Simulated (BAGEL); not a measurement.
# FCI/STO-3G (density fitting with qzvpp-jkfit) run of GeH2F− (SMILES [F][GeH2-])

Aim: the vertical singlet–triplet gap of GeH2F− at FCI/STO-3G (density fitting with qzvpp-jkfit), from 2 runs. 

The calculation is run with BAGEL 1.2.2.

## (1) The structure to begin with

GeH2F−: 4 atoms, total charge -1, spin state singlet. SMILES: `[F][GeH2-]`. The shape comes from GFN2-xTB, which is rough for such elements, and wasn't checked as a minimum.

Bond lengths: F1–Ge2 1.943 Å. A long bond or contact: Ge2–H4 1.947 Å.

## (2) The energy at FCI/STO-3G (density fitting with qzvpp-jkfit)

input.json reads:

```json
{ "bagel" : [

{
  "title" : "molecule",
  "basis" : "sto-3g",
  "df_basis" : "qzvpp-jkfit",
  "angstrom" : true,
  "geometry" : [
    { "atom" : "F", "xyz" : [       0.083660,      -0.585730,       1.616660 ] },
    { "atom" : "Ge", "xyz" : [       0.551710,      -0.433670,      -0.262640 ] },
    { "atom" : "H", "xyz" : [      -1.254550,      -0.490040,      -0.992470 ] },
    { "atom" : "H", "xyz" : [       0.619180,       1.509430,      -0.361540 ] }
  ]
},

{
  "title" : "hf",
  "charge" : -1
},

{
  "title" : "fci",
  "nstate" : 1,
  "charge" : -1,
  "ncore" : 10
}

]}
```

Started as:

```
$ BAGEL_NUM_THREADS=1 BAGEL input.json > input.out
```

The log of the run:

```text
* using 1 threads per process

  ===============================================================
  ===============================================================

  *** Geometry ***

  { "atom" : "F", "xyz" : [      0.158094,     -1.106869,      3.055045 ] },
  { "atom" : "Ge", "xyz" : [      1.042581,     -0.819518,     -0.496318 ] },
  { "atom" : "H", "xyz" : [     -2.370756,     -0.926041,     -1.875496 ] },
  { "atom" : "H", "xyz" : [      1.170081,      2.852409,     -0.683212 ] },

  Number of auxiliary basis functions:      379

  Since a DF basis is specified, we compute 2- and 3-index integrals:
    o Being stored without compression. Storage requirement is 0.002 GB

  Number of basis functions:       25
  Number of electrons      :       43

    * METHOD: MOLECULE                             0.08

  *** RHF ***

  === Nuclear Repulsion ===
    99.2737526979

      * DIIS with orbital gradients will be used.

  === RHF iteration (sto-3g) ===
      0      -2150.59422072          0.01409484           0.01
      1      -2150.65898940          0.00360136           0.01
      2      -2150.66293448          0.00111001           0.01
      3      -2150.66366399          0.00014354           0.01
      4      -2150.66367274          0.00002718           0.01
      5      -2150.66367302          0.00000920           0.01
      6      -2150.66367307          0.00000215           0.01
      7      -2150.66367307          0.00000024           0.01
      8      -2150.66367307          0.00000007           0.01
      9      -2150.66367307          0.00000003           0.01
     10      -2150.66367307          0.00000001           0.01
    * SCF iteration converged.

    * Permanent dipole moment:
           (   -0.440363,     0.492615,    -0.265415) a.u.

    * METHOD: HF                                   0.19

  ---------------------------
        FCI calculation
  ---------------------------

  Performs exactly the same way as Knowles & Handy 1984 CPL

  o alpha-beta strings
      length:           910
  o size of the space
      determinant space:  207025
      spin-adapted space: 63700

  o single displacement lists (alpha)
      length:         21840
  o single displacement lists (beta)
      length:         21840

     guess   0:   closed 111111111111...      open ...............

  === FCI iteration ===

      0  0     -2150.66367307     6.69e-04      0.54
      1  0     -2150.74610971     2.97e-04      0.53
      2  0     -2150.75621303     1.48e-04      0.53
      3  0     -2150.75821825     7.00e-05      0.53
      4  0     -2150.75863179     3.24e-05      0.53
      5  0     -2150.75870790     1.54e-05      0.53
      6  0     -2150.75872519     6.70e-06      0.53
      7  0     -2150.75872865     2.93e-06      0.52
      8  0     -2150.75872932     1.25e-06      0.52
      9  0     -2150.75872944     5.35e-07      0.52
     10  0     -2150.75872946     2.28e-07      0.52
     11  0     -2150.75872946     1.13e-07      0.53
     12  0     -2150.75872947     5.25e-08      0.52
     13  0     -2150.75872947     2.05e-08      0.52
     14  0     -2150.75872947     8.87e-09      0.53
     15  0     -2150.75872947     4.01e-09      0.52
     16  0     -2150.75872947     1.87e-09      0.52
     17  0     -2150.75872947     9.09e-10      0.53
     18  0     -2150.75872947     4.04e-10      0.53
     19  0     -2150.75872947     1.46e-10      0.54
    ** throwing out 1 trial vectors **
     20  0 *   -2150.75872947     6.47e-11      0.51

     * ci vector, state   0, <S^2> = 0.0000
       222222222222...    -0.9446124746
       2222222222.22..     0.0904819779
       222222222.22..2     0.0807932424
       22222222222.2..     0.0771670245
       22222222222..2.     0.0701431443
       2222222222baab.    -0.0560543937
       2222222222abba.    -0.0560543937
       2222222222baba.    -0.0517925887
       2222222222abab.    -0.0517925887

    * METHOD: FCI                                 11.17

  ===============================================================
```

Wall time 12 s (1 thread of Arm Neoverse V2, shared host); peak memory 0.49 GiB.

## (3) The triplet, same level

fci.json reads:

```json
{ "bagel" : [

{
  "title" : "molecule",
  "basis" : "sto-3g",
  "df_basis" : "qzvpp-jkfit",
  "angstrom" : "true",
  "geometry" : [
    { "atom" : "F", "xyz" : [    0.083660,   -0.585730,    1.616660 ] },
    { "atom" : "Ge", "xyz" : [    0.551710,   -0.433670,   -0.262640 ] },
    { "atom" : "H", "xyz" : [   -1.254550,   -0.490040,   -0.992470 ] },
    { "atom" : "H", "xyz" : [    0.619180,    1.509430,   -0.361540 ] }
  ]
},
{
  "title" : "hf",
  "charge" : -1
},
{
  "title" : "fci",
  "nstate" : 1,
  "charge" : -1,
  "ncore" : 10,
  "nspin" : 2
}

]}
```

Started as:

```
$ BAGEL_NUM_THREADS=1 BAGEL fci.json > fci.out
```

The log of the run:

```text
* using 1 threads per process

  ===============================================================
  ===============================================================

  *** Geometry ***

  { "atom" : "F", "xyz" : [      0.158094,     -1.106869,      3.055045 ] },
  { "atom" : "Ge", "xyz" : [      1.042581,     -0.819518,     -0.496318 ] },
  { "atom" : "H", "xyz" : [     -2.370756,     -0.926041,     -1.875496 ] },
  { "atom" : "H", "xyz" : [      1.170081,      2.852409,     -0.683212 ] },

  Number of auxiliary basis functions:      379

  Since a DF basis is specified, we compute 2- and 3-index integrals:
    o Being stored without compression. Storage requirement is 0.002 GB

  Number of basis functions:       25
  Number of electrons      :       43

    * METHOD: MOLECULE                             0.08

  *** RHF ***

  === Nuclear Repulsion ===
    99.2737526979

      * DIIS with orbital gradients will be used.

  === RHF iteration (sto-3g) ===
      0      -2150.59422072          0.01409484           0.01
      1      -2150.65898940          0.00360136           0.01
      2      -2150.66293448          0.00111001           0.01
      3      -2150.66366399          0.00014354           0.01
      4      -2150.66367274          0.00002718           0.01
      5      -2150.66367302          0.00000920           0.01
      6      -2150.66367307          0.00000215           0.01
      7      -2150.66367307          0.00000024           0.01
      8      -2150.66367307          0.00000007           0.01
      9      -2150.66367307          0.00000003           0.01
     10      -2150.66367307          0.00000001           0.01
    * SCF iteration converged.

    * Permanent dipole moment:
           (   -0.440363,     0.492615,    -0.265415) a.u.

    * METHOD: HF                                   0.19

  ---------------------------
        FCI calculation
  ---------------------------

  Performs exactly the same way as Knowles & Handy 1984 CPL

  o alpha-beta strings
      length:          1470
  o size of the space
      determinant space:  143325
      spin-adapted space: 98280

  o single displacement lists (alpha)
      length:          4095
  o single displacement lists (beta)
      length:         75075

     guess   0:   closed 11111111111....      open ...........11..

  === FCI iteration ===

      0  0     -2150.45422347     7.72e-04      0.36
      1  0     -2150.53369612     4.38e-04      0.36
      2  0     -2150.55217511     2.23e-04      0.36
      3  0     -2150.55638022     1.22e-04      0.36
      4  0     -2150.55779578     7.25e-05      0.35
      5  0     -2150.55827601     4.78e-05      0.35
      6  0     -2150.55849241     3.10e-05      0.36
      7  0     -2150.55855434     1.67e-05      0.35
      8  0     -2150.55857262     7.95e-06      0.36
      9  0     -2150.55857727     3.96e-06      0.35
     10  0     -2150.55857847     2.18e-06      0.35
     11  0     -2150.55857896     1.53e-06      0.35
     12  0     -2150.55857917     1.10e-06      0.36
     13  0     -2150.55857932     1.03e-06      0.36
     14  0     -2150.55857944     9.13e-07      0.36
     15  0     -2150.55857953     6.85e-07      0.35
     16  0     -2150.55857958     5.30e-07      0.35
     17  0     -2150.55857961     4.80e-07      0.35
     18  0     -2150.55857964     4.52e-07      0.36
     19  0     -2150.55857966     3.40e-07      0.36
    ** throwing out 1 trial vectors **
     20  0     -2150.55857967     2.05e-07      0.36
    ** throwing out 1 trial vectors **
     21  0     -2150.55857967     1.21e-07      0.36
    ** throwing out 1 trial vectors **
     22  0     -2150.55857967     7.38e-08      0.36
    ** throwing out 1 trial vectors **
     23  0     -2150.55857967     4.28e-08      0.37
    ** throwing out 1 trial vectors **
     24  0     -2150.55857967     2.98e-08      0.37
    ** throwing out 1 trial vectors **
     25  0     -2150.55857967     2.45e-08      0.37
    ** throwing out 1 trial vectors **
     26  0     -2150.55857967     2.09e-08      0.36
    ** throwing out 1 trial vectors **
     27  0     -2150.55857967     1.52e-08      0.37
    ** throwing out 1 trial vectors **
     28  0     -2150.55857967     9.30e-09      0.36
    ** throwing out 1 trial vectors **
     29  0     -2150.55857967     5.37e-09      0.36
    ** throwing out 1 trial vectors **
     30  0     -2150.55857967     3.23e-09      0.37
    ** throwing out 1 trial vectors **
     31  0     -2150.55857967     1.87e-09      0.36
    ** throwing out 1 trial vectors **
     32  0     -2150.55857967     1.06e-09      0.36
    ** throwing out 1 trial vectors **
     33  0     -2150.55857967     5.77e-10      0.37
    ** throwing out 1 trial vectors **
     34  0     -2150.55857967     2.95e-10      0.36
    ** throwing out 1 trial vectors **
     35  0     -2150.55857967     1.43e-10      0.36
    ** throwing out 1 trial vectors **
     36  0 *   -2150.55857967     7.08e-11      0.35

     * ci vector, state   0, <S^2> = 2.0000
       22222222222aa..     0.8790404130
       2222222222a2.a.    -0.2678660714
       2222222222a2..a    -0.1852560084
       222222222a22a..    -0.1252626321
       222222222.2aa.2    -0.0729097578
       2222222222a.2a.     0.0722649866
       2222222222.aa2.    -0.0633022923
       2222222222aa.ab     0.0588501112
       2222222222aa.ba     0.0562834350
       2222222222aa.2.     0.0519752228

    * METHOD: FCI                                 13.36

  ===============================================================
```

Run time: 14 s. Hardware: 1 thread of Arm Neoverse V2, shared host; peak memory 0.36 GiB.

## (4) Summary of results

At FCI/STO-3G (density fitting with qzvpp-jkfit), 10 core orbitals frozen:

| quantity | value |
| --- | --- |
| singlet: total energy | -2150.75873 Eh |
| triplet: total energy | -2150.55858 Eh |
| vertical energy of the triplet above the singlet | 5.446 eV |

**Reading.** At this shape the triplet lies 5.45 eV (126 kcal/mol) above the singlet. For an anion a state so high probably lies above electron detachment. In a minimal basis such a difference can be off by several eV, whatever the method.
